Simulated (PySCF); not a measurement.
# C2H10BN: runs on many settings

Which settings matter for C2H10BN (`C[BH2-][NH2+]C`), and how do bad ones show?

Computed with PySCF 2.14.0, with density-fitted response routines of our own, on a single molecule in the gas phase. Atoms are numbered from 0 throughout.

### 1 Starting geometry

14 atoms, charge 0, multiplicity 1; geometry from: GFN2-xTB.

Bonds of the start (Å): C0–B1 1.62, B1–N2 1.65, N2–C3 1.46, C0–H4 1.09, C0–H5 1.09, C0–H6 1.09, B1–H7 1.19, B1–H8 1.19, N2–H9 1.02, N2–H10 1.02, C3–H11 1.09, C3–H12 1.09, C3–H13 1.09.

### 2 J couplings: B97-D/pcseg-1

What the job is given:

```
{"job": {"kind": "j", "xc": "B97-D", "basis": "pcseg-1"}, "charge": 0, "multiplicity": 1}
C     -1.974594     0.075072     0.087377
B     -0.541496     0.320982    -0.634360
N      0.571642    -0.241085     0.452056
C      1.964406    -0.131728     0.034629
H     -2.164978    -0.978363     0.302124
H     -2.073091     0.618311     1.029324
H     -2.788694     0.411995    -0.549485
H     -0.387313    -0.334945    -1.619031
H     -0.280748     1.474669    -0.791107
H      0.408294     0.283738     1.306422
H      0.321074    -1.210533     0.623592
H      2.192265     0.913928    -0.161214
H      2.098917    -0.685183    -0.892359
H      2.653638    -0.517332     0.789867
```

With the program's defaults for keys left out, this is: B97-D/pcseg-1 indirect spin-spin coupling, non-relativistic, gas phase.

Run with:

```sh
$ OMP_NUM_THREADS=1 python probes_run.py task.json out
```

This one command runs all jobs of the session in turn.

The program printed:

```text
coarse grid: 10520 points
cycle   1  E = -161.5751297317  dE =  3.645e-02  |g| = 5.459e-01  |ddm| = 3.249e+00
cycle   2  E = -161.4853547005  dE =  8.978e-02  |g| = 7.777e-01  |ddm| = 1.735e+00
cycle   3  E = -161.6723498338  dE = -1.870e-01  |g| = 6.384e-02  |ddm| = 1.112e+00
cycle   4  E = -161.6733460587  dE = -9.962e-04  |g| = 2.826e-02  |ddm| = 1.106e-01
cycle   5  E = -161.6735483126  dE = -2.023e-04  |g| = 6.639e-03  |ddm| = 3.090e-02
cycle   6  E = -161.6735584676  dE = -1.016e-05  |g| = 1.820e-03  |ddm| = 7.407e-03
cycle   7  E = -161.6735592154  dE = -7.478e-07  |g| = 4.884e-04  |ddm| = 1.916e-03
final grid: 98336 points
cycle   8  E = -161.6885435019  dE = -6.115e-05  |g| = 8.003e-03  |ddm| = 3.239e-02
cycle   9  E = -161.6885227487  dE =  2.075e-05  |g| = 1.260e-02  |ddm| = 1.579e-02
cycle  10  E = -161.6885581928  dE = -3.544e-05  |g| = 1.082e-03  |ddm| = 9.688e-03
cycle  11  E = -161.6885584775  dE = -2.847e-07  |g| = 2.410e-04  |ddm| = 1.205e-03
cycle  12  E = -161.6885584920  dE = -1.453e-08  |g| = 5.123e-05  |ddm| = 2.796e-04
cycle  13  E = -161.6885584927  dE = -7.026e-10  |g| = 1.681e-05  |ddm| = 8.209e-05
converged SCF energy = -161.6885584927

Indirect spin-spin couplings (Hz)
  i      j    bonds     total        FC       PSO       DSO        SD
  0 C    1 B    1     60.080    59.961    -0.603     0.174     0.549
  0 C    2 N    2     -0.714    -0.872     0.138    -0.011     0.031
  0 C    3 C    3      5.840     5.905     0.000    -0.065         -
  0 C    4 H    1    112.843   110.747     1.527     0.569         -
  0 C    5 H    1    112.880   110.786     1.525     0.569         -
  0 C    6 H    1    121.565   119.753     1.288     0.524         -
  0 C    7 H    2     -1.577    -1.496     0.026    -0.107         -
  0 C    8 H    2     -1.573    -1.492     0.026    -0.107         -
  0 C    9 H    3      1.074     1.014    -0.025     0.085         -
  0 C   10 H    3      1.075     1.015    -0.025     0.085         -
  0 C   13 H    4      1.058     1.132     0.196    -0.271         -
  1 B    2 N    1     -8.654    -8.155    -0.053    -0.089    -0.356
  1 B    3 C    2     -0.395    -0.269    -0.102    -0.027     0.003
  1 B    4 H    2     -3.208    -3.050     0.048    -0.276     0.070
  1 B    5 H    2     -3.205    -3.046     0.048    -0.277     0.070
  1 B    6 H    2     -1.171    -1.173     0.132    -0.243     0.113
  1 B    7 H    1    121.210   120.770    -0.836     0.883     0.393
  1 B    8 H    1    121.175   120.735    -0.836     0.883     0.393
  1 B    9 H    2     -2.316    -2.250     0.097    -0.234     0.071
  1 B   10 H    2     -2.311    -2.245     0.098    -0.234     0.071
  1 B   11 H    3      1.330     1.362    -0.027     0.004    -0.008
  1 B   12 H    3      1.331     1.363    -0.027     0.004    -0.009
  1 B   13 H    3      4.646     4.854     0.348    -0.584     0.028
  2 N    3 C    1    -12.299   -11.170    -0.306    -0.071    -0.752
  2 N    4 H    3     -0.955    -0.959     0.006    -0.018     0.016
  2 N    5 H    3     -0.935    -0.939     0.006    -0.018     0.016
  2 N    6 H    3     -6.960    -7.015    -0.086     0.140     0.001
  2 N    7 H    2     -0.445    -0.401    -0.006    -0.015    -0.022
  2 N    8 H    2     -0.459    -0.415    -0.006    -0.016    -0.022
  2 N    9 H    1    -66.897   -64.672    -1.825    -0.326    -0.073
  2 N   10 H    1    -66.896   -64.671    -1.826    -0.326    -0.073
  2 N   11 H    2     -0.083     0.052    -0.226     0.090     0.002
  2 N   12 H    2     -0.086     0.048    -0.226     0.090     0.002
  2 N   13 H    2      1.212     1.246    -0.182     0.127     0.022
  3 C    4 H    4     -0.411    -0.320     0.150    -0.241         -
  3 C    5 H    4     -0.412    -0.321     0.150    -0.241         -
  3 C    6 H    4      1.053     1.149     0.202    -0.297         -
  3 C    7 H    3      2.663     2.662     0.025    -0.024         -
  3 C    8 H    3      2.666     2.665     0.025    -0.024         -
  3 C    9 H    2     -1.636    -1.605     0.426    -0.457         -
  3 C   10 H    2     -1.639    -1.608     0.425    -0.457         -
  3 C   11 H    1    141.106   140.149     0.321     0.636         -
  3 C   12 H    1    141.099   140.143     0.321     0.636         -
  3 C   13 H    1    132.622   131.485     0.511     0.625         -
  4 H    5 H    2     -6.893    -6.503     2.185    -2.575         -
  4 H    6 H    2     -9.934    -9.501     2.192    -2.625         -
  4 H    7 H    3      2.649     2.791     0.249    -0.391         -
  4 H    8 H    3      7.692     8.544     1.299    -2.151         -
  4 H    9 H    4     -0.268    -0.141     0.293    -0.420         -
  4 H   10 H    4      0.579     0.065    -1.105     1.619         -
  4 H   11 H    5     -0.178     0.179     0.766    -1.123         -
  4 H   12 H    5     -0.162     0.026     0.401    -0.589         -
  4 H   13 H    5     -0.323    -0.071     0.588    -0.841         -
  5 H    6 H    2     -9.922    -9.489     2.192    -2.625         -
  5 H    7 H    3      7.694     8.546     1.299    -2.151         -
  5 H    8 H    3      2.676     2.817     0.247    -0.387         -
  5 H    9 H    4      0.576     0.064    -1.102     1.614         -
  5 H   10 H    4     -0.271    -0.142     0.297    -0.426         -
  5 H   11 H    5     -0.162     0.027     0.400    -0.588         -
  5 H   12 H    5     -0.178     0.179     0.766    -1.123         -
  5 H   13 H    5     -0.323    -0.071     0.589    -0.842         -
  6 H    7 H    3      1.275     1.478     0.354    -0.557         -
  6 H    8 H    3      1.262     1.466     0.357    -0.562         -
  6 H    9 H    4     -0.686    -0.213     0.935    -1.409         -
  6 H   10 H    4     -0.685    -0.212     0.934    -1.407         -
  6 H   11 H    5     -0.375    -0.092     0.605    -0.889         -
  6 H   12 H    5     -0.375    -0.091     0.605    -0.888         -
  6 H   13 H    5     -0.280     0.091     0.832    -1.203         -
  7 H    8 H    2     -6.179    -5.693     0.728    -1.214         -
  7 H    9 H    3      5.641     6.548     1.723    -2.630         -
  7 H   10 H    3      1.497     1.517     0.135    -0.155         -
  7 H   12 H    4      0.728     0.355    -0.748     1.121         -
  7 H   13 H    4     -0.457     0.018     0.998    -1.473         -
  8 H    9 H    3      1.503     1.523     0.134    -0.153         -
  8 H   10 H    3      5.656     6.563     1.723    -2.631         -
  8 H   11 H    4      0.737     0.364    -0.749     1.123         -
  8 H   13 H    4     -0.452     0.023     0.998    -1.473         -
  9 H   10 H    2     -8.554    -7.932     3.556    -4.178         -
  9 H   11 H    3      1.510     1.740     0.586    -0.815         -
  9 H   12 H    3     10.070    11.257     2.582    -3.769         -
  9 H   13 H    3      1.270     1.585     0.656    -0.971         -
 10 H   11 H    3     10.064    11.251     2.582    -3.769         -
 10 H   12 H    3      1.511     1.741     0.586    -0.816         -
 10 H   13 H    3      1.271     1.586     0.655    -0.970         -
 11 H   12 H    2    -10.265    -9.605     1.986    -2.645         -
 11 H   13 H    2     -7.548    -6.839     2.111    -2.820         -
 12 H   13 H    2     -7.558    -6.849     2.111    -2.820         -
```

Wall time 9.8 s (1 thread of Arm Neoverse V1, shared host).

The basis is not made for couplings: without tight functions at the nuclei these values are rough.

Couplings of 1 Hz or more over one to four bonds, nine at most for each number, with means over like pairs (isotopes 11B, 13C, 1H, 15N):

```tsv
pair	bonds	J (Hz)	Fermi contact (Hz)	dihedral (°)
C3–H11	1	138.3	137.3	–
B1–H7	1	121.2	120.8	–
C0–H4	1	115.8	113.8	–
N2–H9	1	-66.9	-64.7	–
C0–B1	1	60.1	60.0	–
N2–C3	1	-12.3	-11.2	–
B1–N2	1	-8.7	-8.2	–
H4–H5	2	-8.9	-8.5	–
H9–H10	2	-8.6	-7.9	–
H11–H12	2	-8.5	-7.8	–
H7–H8	2	-6.2	-5.7	–
B1–H4	2	-2.5	-2.4	–
B1–H9	2	-2.3	-2.2	–
C3–H9	2	-1.6	-1.6	–
C0–H7	2	-1.6	-1.5	–
C0–C3	3	5.8	5.9	-180
H7–H9	3	5.6	6.6	-177
H9–H11	3	4.3	4.9	–
H4–H7	3	3.9	4.3	–
N2–H4	3	-2.9	-3.0	–
C3–H7	3	2.7	2.7	60
B1–H11	3	2.4	2.5	–
H7–H10	3	1.5	1.5	-63
C0–H9	3	1.1	1.0	-57
```

Where two rows join the same classes of atoms, they are different kinds of pair (such as cis and trans), each a mean over its own pairs alone.

Means hide unlike values in this fixed geometry: H9–H11 from 1.3 to 10.1 Hz; H4–H7 from 1.3 to 7.7 Hz; N2–H4 from -7.0 to -0.9 Hz. They hold only if the pairs exchange fast.

The spin-dipole term was solved for some atoms only; pairs without it lack that part.

Quadrupole couplings from the field gradients of the same density:

```tsv
atom	isotope	eQq/h (MHz)	η
N2	14N	-2.908	0.12
B1	11B	2.515	0.02
```

(Continued in part 2 of 2.)
